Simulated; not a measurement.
# CdSi2: a trial structure relaxed

Aim: relax a trial structure of CdSi2 and see where it ends.

Program: an electronic-structure code. Level of theory: DFT PBE, scalar-relativistic, plane waves, PAW. These are calculated values, not measurements.

## Step 1: The system as given

Symmetry: Fm-3m, No. 225, cubic system. Conventional cell: a = 6.471 Å, b = 6.471 Å, c = 6.471 Å, α = 90.00°, β = 90.00°, γ = 90.00°. Around Cd (site symmetry m-3m) lie 8 Si at 2.80 Å. Si (site symmetry -43m) is surrounded by 4 Cd at 2.80 Å.

Coordinates:

```cif
data_structure
_symmetry_space_group_name_H-M 'Fm-3m'
_symmetry_Int_Tables_number 225
_cell_length_a 6.4705
_cell_length_b 6.4705
_cell_length_c 6.4705
_cell_angle_alpha 90.000
_cell_angle_beta 90.000
_cell_angle_gamma 90.000
_cell_volume 270.91
loop_
_atom_site_label
_atom_site_type_symbol
_atom_site_symmetry_multiplicity
_atom_site_Wyckoff_symbol
_atom_site_fract_x
_atom_site_fract_y
_atom_site_fract_z
_atom_site_occupancy
Cd1 Cd 4 a 0.00000 0.00000 0.00000 1
Si1 Si 8 c 0.25000 0.75000 0.75000 1
```

Recipe of the guess: species swapped into a database cell of H2S (Fm-3m, No. 225), with Si on the H sites and Cd on the S sites. The dimensions are guesses.

## Step 2: A first look at the guess

Input file input.yaml:

```yaml
crystal:
  lattice:
    - [0.0, 3.23526882, 3.23526882]
    - [3.23526882, 0.0, 3.23526882]
    - [3.23526882, 3.23526882, 0.0]
  atoms:
    - { symbol: Cd, position: [0.0, 0.0, 0.0] }
    - { symbol: Si, position: [0.25, 0.25, 0.25] }
    - { symbol: Si, position: [0.75, 0.75, 0.75] }
basis:
  ecutwfc: 420
kpoints:
  mp_grid: { grid: [6, 6, 6] }
hamiltonian:
  xc: pbe
scf:
  occupations: { method: gaussian, width: 0.1 }
  lower_state_search: "off"
output:
  forces: true
  stress: true
  eigenvalues: true
```

Started as:

```sh
$ dft run input.yaml --threads 1 --pin off --max-ram 2560MiB --backend cpu --events-out ev --progress --plain --runs-dir out
```

Output, cut to the lines that bear on the results:

```text
[...]
SCF converged after 6 iterations
Free energy (F): -9523.944112 eV
[...]
E sigma→0 (E₀):  -9523.938750 eV
Entropy (-TS):   -0.010725 eV (-3.575 meV/atom)
Fermi energy:    8.251620 eV
[...]
--- Forces (eV/Å), atoms counted from 1 ---
  atom   1  Cd     0.00000000     0.00000000     0.00000000
  atom   2  Si    -0.00000000    -0.00000000     0.00000000
  atom   3  Si     0.00000000    -0.00000000     0.00000000
[...]
--- Stress (GPa, compression-positive) ---
       -3.215471       0.000000       0.000000
        0.000000      -3.215471      -0.000000
        0.000000      -0.000000      -3.215471
  P = ⅓ Tr σ = -3.2155 GPa (-32.155 kbar)
--- Band table (eV; the first three rows and the last of 16) ---
  k-point 0: bands = ["-94.7447", "-55.7888", "-55.7888", "-55.7888", "-2.3945", "-0.9200", "-0.9200", "-0.9200", "-0.6069", "-0.6069", "4.3416", "7.9985", "7.9985", "7.9985", "9.6496", "9.6496", "9.6496", "11.6886"]
[...]
```

Wall time 1 s (1 thread of Arm Neoverse V2, shared host); peak memory 0.3 GiB.

From the probe: pressure -3.2 GPa, largest force 0.00 eV/Å, gap on this mesh 0.09 eV. The relaxation goes to the converged mesh at once.

## Step 3: Full relaxation

input.yaml, as its differences from that of step 2:

```diff
@@ -12,3 +12,3 @@
 kpoints:
-  mp_grid: { grid: [6, 6, 6] }
+  mp_grid: { grid: [10, 10, 10] }
 hamiltonian:
@@ -16,4 +16,3 @@
 scf:
-  occupations: { method: gaussian, width: 0.1 }
-  lower_state_search: "off"
+  occupations: { method: gaussian, width: 0.01 }
 output:
@@ -22 +21,6 @@
   eigenvalues: true
+relax:
+  adjacent_minimum: "off"
+  f_tol: 0.01
+  max_steps: 80
+  cell: { stress_tol: 0.05 }
```

Started as:

```sh
$ dft run input.yaml --threads 1 --pin off --max-ram 2560MiB --backend cpu --events-out ev --progress --plain --runs-dir out
```

Output:

```text
Warning: RAYON_NUM_THREADS=1 ignored (pool sized by the plan → 1); use --threads N
Engine: dft, aarch64-unknown-linux-gnu
Pseudopotentials: kind: paw
Pseudopotential: Cd, paw, valence charge 20, recommended cutoff 420 eV (normal), Cd.paw
Pseudopotential: Si, paw, valence charge 4, recommended cutoff 420 eV (normal), Si.paw
Functional definition: PBE
  parameter kappa = 0.804
  parameter beta = 0.06672455060314922
  exchange = pbe_x(kappa = kappa, mu = beta*pi^2/3)
  correlation = pbe_c(beta = beta)
Crystal: 3 atoms, lattice volume = 67.727 Å³
Basis set: ecut = 420 eV, 1363 PW (Γ), exchange–correlation on 64×64×64 points (8 copies of the dense FFT grid, shifted against one another)
Bands: 18, of which v1, the nominal top of the filled ones, is band 14 counted from 1 (13 counted from 0)
Symmetry: 48 space group operations
Space group: Fm-3m (ITA 225), of the structure as read, at distance tolerance 4.1e-5 Å
k-points: 47 of 1000
Non-local potential: Cd, projectors of the file, l = 0: 3, l = 1: 2, l = 2: 2, l = 3: 1
Non-local potential: Si, projectors of the file, l = 0: 2, l = 1: 2, l = 2: 2
PAW form: soft (Blöchl's): semilocal exchange-correlation on the pseudo side does not see the compensation charge
PAW one-centre angular grid: Cd, 590 points (default); XC on 64 Gauss nodes
PAW one-centre angular grid: Si, 110 points (default); XC on 64 Gauss nodes
Initial density: superposition of atomic densities (neutral atoms: chi_scale 0, normalization atom), corrected by the library's trained network
Initial wavefunctions: pseudopotential atomic-orbital guess
Functional: x = pbe(κ = 0.804, μ = 0.2195149727645171), c = pbe(β = 0.06672455060314922)
SCF iter   1: F=—  HF=-9523.941848 eV  |F-HF|=—  |Δ(HF+E_count)|=         —  Δρ=1.07e-3  dr2=5.91e-4  ethr=1.77e-3  ⟨swp⟩=6.0  Hψ=4353  notcnv=0
preconditioner: auto → LDOS  [metal: Δε(μ)=0.008 eV  Ē_g=9.133 eV  σ=0.010 eV  W_gap=0.42  n_scr=14 (ndim 8)  ℏωp=20.2 eV  f_vac=0.015  D(μ)=4.25/eV (n_scr^D=58)  β→1.0]
SCF iter   2: F=—  HF=-9523.943014 eV  |F-HF|=—  |Δ(HF+E_count)|=   1.17e-3  Δρ=7.41e-4  dr2=3.37e-4  ethr=2.11e-6  ⟨swp⟩=2.2  Hψ=2068  notcnv=0  defer=2
SCF iter   3: F=—  HF=-9523.942975 eV  |F-HF|=—  |Δ(HF+E_count)|=   3.98e-5  Δρ=3.27e-4  dr2=7.02e-5  ethr=1.20e-6  ⟨swp⟩=2.0  Hψ=1626  notcnv=0  defer=2
SCF iter   4: F=—  HF=-9523.942977 eV  |F-HF|=—  |Δ(HF+E_count)|=   2.72e-6  Δρ=8.96e-5  dr2=8.34e-6  ethr=2.51e-7  ⟨swp⟩=2.5  Hψ=1519  notcnv=0  defer=2
SCF iter   5: F=—  HF=-9523.942982 eV  |F-HF|=—  |Δ(HF+E_count)|=   4.64e-6  Δρ=2.55e-5  dr2=7.09e-7  ethr=2.98e-8  ⟨swp⟩=2.0  Hψ=1136  notcnv=0  defer=2
SCF iter   6: F=-9523.942982 eV  HF=-9523.942982 eV  |F-HF|=9.15e-9  |Δ(HF+E_count)|=   4.49e-7  Δρ=3.93e-6  dr2=1.39e-8  ethr=3.57e-10  ⟨swp⟩=3.1  Hψ=3402  notcnv=0
SCF 1 converged in 6 iterations: F = -9523.942982 eV  dr2 = 1.39e-8
relax step   1: F+E_penalty+E_count = -9523.94298245 eV  Δ(F+E_penalty+E_count) = +0.000e0 eV  max|allowed force component| = 2.313e-17 eV/Å  Δτ_max = 0.0000 Å  P = -3.019 GPa  Ω = 67.727 Å³  (6 SCF iters, dr2 threshold 1.00e-7 eV, accepted)
Crystal: 3 atoms, lattice volume = 62.954 Å³
Basis set: ecut = 420 eV, 1243 PW (Γ), exchange–correlation on 64×64×64 points (8 copies of the dense FFT grid, shifted against one another)
Initial density: handed on by an earlier stage of this run
Initial wavefunctions: those handed on with the density
iter 1 solved again at ethr=4.50e-5 eV; its pass at ethr=3.10e-3 eV (dr2=1.26e-2 eV) is discarded
SCF iter   1: F=—  HF=-9523.979832 eV  |F-HF|=—  |Δ(HF+E_count)|=         —  Δρ=3.95e-3  dr2=1.34e-2  ethr=4.50e-5  ⟨swp⟩=1.1  Hψ=5130  notcnv=0
preconditioner: auto → none  [insulator: Δε(μ)=0.039 eV  Ē_g=9.407 eV  σ=0.010 eV  W_gap=0.84  n_scr=14 (ndim 8)  ℏωp=20.9 eV  f_vac=0.010  D(μ)=2.81/eV (n_scr^D=26)  ε∞_Penn≈6.0]
SCF iter   2: F=—  HF=-9523.975859 eV  |F-HF|=—  |Δ(HF+E_count)|=   3.97e-3  Δρ=1.19e-3  dr2=6.05e-4  ethr=4.50e-5  ⟨swp⟩=2.0  Hψ=1491  notcnv=0
SCF iter   3: F=—  HF=-9523.975716 eV  |F-HF|=—  |Δ(HF+E_count)|=   1.44e-4  Δρ=4.15e-4  dr2=1.23e-4  ethr=2.16e-6  ⟨swp⟩=2.3  Hψ=1534  notcnv=0
SCF iter   4: F=—  HF=-9523.975683 eV  |F-HF|=—  |Δ(HF+E_count)|=   3.28e-5  Δρ=4.44e-5  dr2=1.10e-6  ethr=4.40e-7  ⟨swp⟩=2.4  Hψ=1293  notcnv=0
iter 5 did not close the SCF: its close was put off for the readings that it lacked (scf_convergence_deferred on its scf_iter line)
SCF iter   5: F=-9523.975684 eV  HF=-9523.975684 eV  |F-HF|=3.67e-8  |Δ(HF+E_count)|=   5.33e-7  Δρ=8.04e-6  dr2=2.52e-8  ethr=3.92e-9  ⟨swp⟩=2.1  Hψ=1235  notcnv=0
SCF iter   6: F=-9523.975684 eV  HF=-9523.975684 eV  |F-HF|=3.64e-12  |Δ(HF+E_count)|=   4.39e-8  Δρ=4.81e-7  dr2=1.12e-10  ethr=8.99e-11  ⟨swp⟩=2.0  Hψ=2872  notcnv=0
SCF 2 converged in 6 iterations: F = -9523.975684 eV  dr2 = 1.12e-10
relax step   2: F+E_penalty+E_count = -9523.97568356 eV  Δ(F+E_penalty+E_count) = -3.270e-2 eV  max|allowed force component| = 1.588e-16 eV/Å  Δτ_max = 0.0000 Å  P = +1.206 GPa  Ω = 62.954 Å³  energy of the carried Pulay correction = +1.037e-3 eV  (6 SCF iters, dr2 threshold 3.00e-7 eV, accepted)
Crystal: 3 atoms, lattice volume = 64.246 Å³
iter 1 solved again at ethr=4.09e-6 eV; its pass at ethr=3.10e-3 eV (dr2=1.15e-3 eV) is discarded
SCF iter   1: F=—  HF=-9523.980032 eV  |F-HF|=—  |Δ(HF+E_count)|=         —  Δρ=1.17e-3  dr2=1.23e-3  ethr=4.09e-6  ⟨swp⟩=2.0  Hψ=5153  notcnv=0
preconditioner: auto → LDOS  [insulator: Δε(μ)=0.037 eV  Ē_g=9.410 eV  σ=0.010 eV  W_gap=0.78  n_scr=14 (ndim 8)  ℏωp=20.7 eV  f_vac=0.017  D(μ)=2.53/eV (n_scr^D=14)  ε∞_Penn≈5.8  β→1.0]
SCF iter   2: F=—  HF=-9523.979907 eV  |F-HF|=—  |Δ(HF+E_count)|=   1.25e-4  Δρ=1.38e-3  dr2=8.37e-4  ethr=4.09e-6  ⟨swp⟩=2.0  Hψ=1691  notcnv=0
SCF iter   3: F=—  HF=-9523.979653 eV  |F-HF|=—  |Δ(HF+E_count)|=   2.54e-4  Δρ=2.47e-4  dr2=5.47e-5  ethr=2.99e-6  ⟨swp⟩=2.0  Hψ=1644  notcnv=0
SCF iter   4: F=—  HF=-9523.979650 eV  |F-HF|=—  |Δ(HF+E_count)|=   2.89e-6  Δρ=5.35e-5  dr2=3.58e-6  ethr=1.95e-7  ⟨swp⟩=2.4  Hψ=1316  notcnv=0
SCF iter   5: F=-9523.979650 eV  HF=-9523.979650 eV  |F-HF|=4.65e-8  |Δ(HF+E_count)|=   1.85e-7  Δρ=1.07e-5  dr2=9.83e-8  ethr=1.07e-9  ⟨swp⟩=3.0  Hψ=3348  notcnv=0
SCF 3 converged in 5 iterations: F = -9523.979650 eV  dr2 = 9.83e-8
relax step   3: F+E_penalty+E_count = -9523.97965025 eV  Δ(F+E_penalty+E_count) = -3.967e-3 eV  max|allowed force component| = 1.820e-16 eV/Å  Δτ_max = 0.0000 Å  P = -0.126 GPa  Ω = 64.246 Å³  energy of the carried Pulay correction = +7.491e-4 eV  (5 SCF iters, dr2 threshold 3.00e-7 eV, accepted)
Crystal: 3 atoms, lattice volume = 64.122 Å³
iter 1 solved again at ethr=1.62e-8 eV; its pass at ethr=3.10e-3 eV (dr2=4.54e-6 eV) is discarded
SCF iter   1: F=—  HF=-9523.979729 eV  |F-HF|=—  |Δ(HF+E_count)|=         —  Δρ=1.08e-4  dr2=1.03e-5  ethr=1.62e-8  ⟨swp⟩=2.0  Hψ=4862  notcnv=0
eigensolver tolerance schedule calibrated: the retry pair's looser diagonalisation under-reported the residual by θ = 0.56 (0.11/decade); ethr = c·dr2/N_el runs at the constant in force after the calibration composes with the one it found (an armed cap, an earlier calibration), c = 8.9e-2
preconditioner: auto → LDOS  [insulator: Δε(μ)=0.035 eV  Ē_g=9.393 eV  σ=0.010 eV  W_gap=0.79  n_scr=14 (ndim 8)  ℏωp=20.7 eV  f_vac=0.015  D(μ)=2.56/eV (n_scr^D=14)  ε∞_Penn≈5.9  β→1.0]
SCF iter   2: F=—  HF=-9523.979731 eV  |F-HF|=—  |Δ(HF+E_count)|=   1.17e-6  Δρ=1.27e-4  dr2=6.99e-6  ethr=1.62e-8  ⟨swp⟩=2.0  Hψ=1504  notcnv=0
SCF iter   3: F=—  HF=-9523.979729 eV  |F-HF|=—  |Δ(HF+E_count)|=   2.05e-6  Δρ=2.33e-5  dr2=4.31e-7  ethr=1.62e-8  ⟨swp⟩=2.0  Hψ=1471  notcnv=0
SCF iter   4: F=-9523.979728 eV  HF=-9523.979728 eV  |F-HF|=6.97e-9  |Δ(HF+E_count)|=   1.04e-7  Δρ=4.43e-6  dr2=2.30e-8  ethr=1.26e-10  ⟨swp⟩=3.1  Hψ=3387  notcnv=0
SCF 4 converged in 4 iterations: F = -9523.979728 eV  dr2 = 2.30e-8
relax step   4: F+E_penalty+E_count = -9523.97972845 eV  Δ(F+E_penalty+E_count) = -7.820e-5 eV  max|allowed force component| = 1.974e-16 eV/Å  Δτ_max = 0.0000 Å  P = -0.004 GPa  Ω = 64.122 Å³  energy of the carried Pulay correction = +7.767e-4 eV  (4 SCF iters, dr2 threshold 3.97e-8 eV, accepted)
Initial wavefunctions: pseudopotential atomic-orbital guess (no wavefunctions were taken with the density)
iter 1 solved again at ethr=3.34e-8 eV; its pass at ethr=3.10e-3 eV (dr2=9.35e-6 eV) is discarded
SCF iter   1: F=—  HF=-9523.978993 eV  |F-HF|=—  |Δ(HF+E_count)|=         —  Δρ=9.71e-5  dr2=1.02e-6  ethr=3.34e-8  ⟨swp⟩=3.4  Hψ=6702  notcnv=0
preconditioner: auto → LDOS  [insulator: Δε(μ)=0.035 eV  Ē_g=9.395 eV  σ=0.010 eV  W_gap=0.79  n_scr=14 (ndim 8)  ℏωp=20.7 eV  f_vac=0.015  D(μ)=2.56/eV (n_scr^D=14)  ε∞_Penn≈5.9  β→1.0]
SCF iter   2: F=—  HF=-9523.978999 eV  |F-HF|=—  |Δ(HF+E_count)|=   6.75e-6  Δρ=4.89e-5  dr2=9.49e-7  ethr=3.65e-9  ⟨swp⟩=2.0  Hψ=1499  notcnv=0
SCF iter   3: F=—  HF=-9523.978999 eV  |F-HF|=—  |Δ(HF+E_count)|=   3.14e-7  Δρ=1.87e-5  dr2=1.49e-7  ethr=3.39e-9  ⟨swp⟩=2.0  Hψ=1417  notcnv=0
SCF iter   4: F=—  HF=-9523.978999 eV  |F-HF|=—  |Δ(HF+E_count)|=   4.09e-8  Δρ=4.33e-6  dr2=8.23e-9  ethr=5.31e-10  ⟨swp⟩=2.9  Hψ=1670  notcnv=0
SCF iter   5: F=—  HF=-9523.978999 eV  |F-HF|=—  |Δ(HF+E_count)|=   1.70e-9  Δρ=5.03e-7  dr2=1.69e-10  ethr=2.94e-11  ⟨swp⟩=3.0  Hψ=1756  notcnv=0
SCF iter   6: F=-9523.978999 eV  HF=-9523.978999 eV  |F-HF|=1.82e-12  |Δ(HF+E_count)|=  1.46e-11  Δρ=3.51e-8  dr2=1.16e-12  ethr=1.00e-12  ⟨swp⟩=6.0  Hψ=3768  notcnv=0
SCF 5 converged in 6 iterations: F = -9523.978999 eV  dr2 = 1.16e-12
relax step   5: F+E_penalty+E_count = -9523.97899906 eV  Δ(F+E_penalty+E_count) = +7.294e-4 eV  max|allowed force component| = 2.005e-16 eV/Å  Δτ_max = 0.0000 Å  P = -0.009 GPa  Ω = 64.122 Å³  stress off target by 8.98e-3 GPa  SCF on the basis re-selected at this cell (its energy is not comparable with the rows above)  (6 SCF iters)
basis re-selected at this cell: Δ(F+E_penalty+E_count) = +7.294e-4 eV, ΔP = -0.005 GPa vs the last step (what re-selecting the basis moved, of the pressure what is left beyond the Pulay correction that the steps carried, after the strain that the cell walked since its last selection, with what the two solves' SCF thresholds leave and, on support functions, any second-order correction that the steps lacked; it is no measure of the basis error at this ecutwfc). This SCF's stress stands 8.98e-3 GPa from its target on what of the cell is left free (relax.cell.stress_tol is 5.00e-2 GPa) and its largest allowed force component is 2.00e-16 eV/Å (relax.f_tol is 1.00e-2 eV/Å): within both
SCF converged after 6 iterations
Free energy (F): -9523.978999 eV
Harris-Foulkes:  -9523.978999 eV  (|F-HF|=1.82e-12)
Internal energy: -9523.978871 eV  (E = F + TS)
E sigma→0 (E₀):  -9523.978935 eV
Entropy (-TS):   -0.000128 eV (-0.043 meV/atom)
Fermi energy:    8.962648 eV
--- Per-component energies (eV) ---
  E_band       = -477.682155
  E_kinetic    = 578.674899
  E_local      = -4154.382781  (includes V_loc(G=0)·N_el)
  E_nonlocal   = 83.508340
  E_hartree    = 1933.673122
  E_xc         = -286.174076
  E_vxc        = -313.761367  (∫ρ·V_xc dr)
  E_paw        = -5104.513209  (= ΣΔE_a)
  E_vpaw       = -539.067457  (= ΣTr[D̂ρ^β])
  E_aug_tail   = 0.000030  (compensation charges beyond the density's cutoff)
  E_ewald      = -2574.765196
  E_smearing   = -0.000128  (= −TS)
  E_closure    = 0.000000  (closes the sum)
  Σ components = -9523.978999   (vs F -9523.978999, Δ=0.00e0)
--- Forces (eV/Å), atoms counted from 1 ---
  atom   1  Cd     0.00000000     0.00000000     0.00000000
  atom   2  Si     0.00000000     0.00000000     0.00000000
  atom   3  Si    -0.00000000    -0.00000000    -0.00000000
  max |Σ_I F_I| component: 4.63e-17 eV/Å
--- Stress (GPa, compression-positive) ---
       -0.008984       0.000000      -0.000000
       -0.000000      -0.008984      -0.000000
       -0.000000      -0.000000      -0.008984
  P = ⅓ Tr σ = -0.0090 GPa (-0.090 kbar)
--- Band table (eV; the first three rows and the last of 47) ---
  k-point 0: bands = ["-94.1673", "-55.2119", "-55.2119", "-55.2119", "-2.0604", "-0.4060", "-0.4060", "-0.4060", "-0.0478", "-0.0478", "5.2558", "8.7271", "8.7271", "8.7271", "10.3642", "10.3642", "10.3642", "12.4022"]
  k-point 1: bands = ["-94.1673", "-55.2119", "-55.2119", "-55.2119", "-1.9568", "-0.4300", "-0.3948", "-0.3948", "-0.0487", "-0.0487", "5.0777", "8.2040", "8.5528", "8.5528", "10.3650", "10.3650", "10.4564", "12.4280"]
  k-point 2: bands = ["-94.1673", "-55.2120", "-55.2119", "-55.2119", "-1.6615", "-0.4726", "-0.3672", "-0.3672", "-0.0489", "-0.0489", "4.4018", "7.6603", "8.2122", "8.2122", "10.1223", "10.1223", "10.2386", "12.7364"]
  k-point 46: bands = ["-94.1673", "-55.2120", "-55.2120", "-55.2120", "-0.7172", "-0.5597", "-0.1720", "-0.1484", "-0.0245", "1.5040", "2.3716", "3.1525", "5.0526", "8.2529", "10.1594", "11.7381", "13.5721", "13.7788"]
--- Relaxed structure (4 steps of the walk, 4 accepted, 1 SCFs on fresh bases) ---
  F+E_penalty+E_count = -9523.97899906 eV   max|allowed force component| = 2.005e-16 eV/Å   (the final SCF, on the basis selected at the relaxed cell)
  cell:  # Å, volume = 64.1216 Å³
    - [1.6305190505265886e-33, 3.1768114597225083, 3.176811459722508]
    - [3.1768114597225083, 6.114446439474706e-34, 3.176811459722508]
    - [3.1768114597225083, 3.1768114597225083, -1.1209818472370297e-33]
  atoms:
    - { symbol: Cd, position: [2.43639566213046e-33, -1.9295705892669048e-33, -1.0851291202416406e-33] }
    - { symbol: Si, position: [0.24999999999999997, 0.24999999999999997, 0.25] }
    - { symbol: Si, position: [0.7499999999999999, 0.7499999999999999, 0.7500000000000001] }
```

It took 13 s on 1 thread of Arm Neoverse V2, shared host; peak memory 0.36 GiB.

Step by step:

```
step  E - E(step 1) (eV/cell)  largest force component (eV/Å)  pressure (GPa)  volume (Å³)
   1                   0.0000                          0.0000           -3.02        67.73
   2                  -0.0327                          0.0000            1.21        62.95
   3                  -0.0367                          0.0000           -0.13        64.25
   4                  -0.0367                          0.0000            0.00        64.12
   5                  -0.0360                          0.0000           -0.01        64.12
```

Step 1 is the start. Step 5 repeats the geometry before it on a plane-wave basis chosen anew for that cell, so its energy need not be comparable with the rows above.

Lengths and angles in the start's conventional setting:

|  | before | after | change |
| --- | --- | --- | --- |
| a (Å) | 6.471 | 6.354 | -1.8 % |
| b (Å) | 6.471 | 6.354 | -1.8 % |
| c (Å) | 6.471 | 6.354 | -1.8 % |
| volume (Å³/atom) | 22.58 | 21.37 | -5.3 % |
| shortest distance (Å) | 2.802 | 2.751 | -1.8 % |
| space group (0.01 Å) | Fm-3m | Fm-3m | same |

Forces and stress were held to the start's 48 operations: a distortion of lower symmetry was not tested.

(Continued in part 2 of 2.)
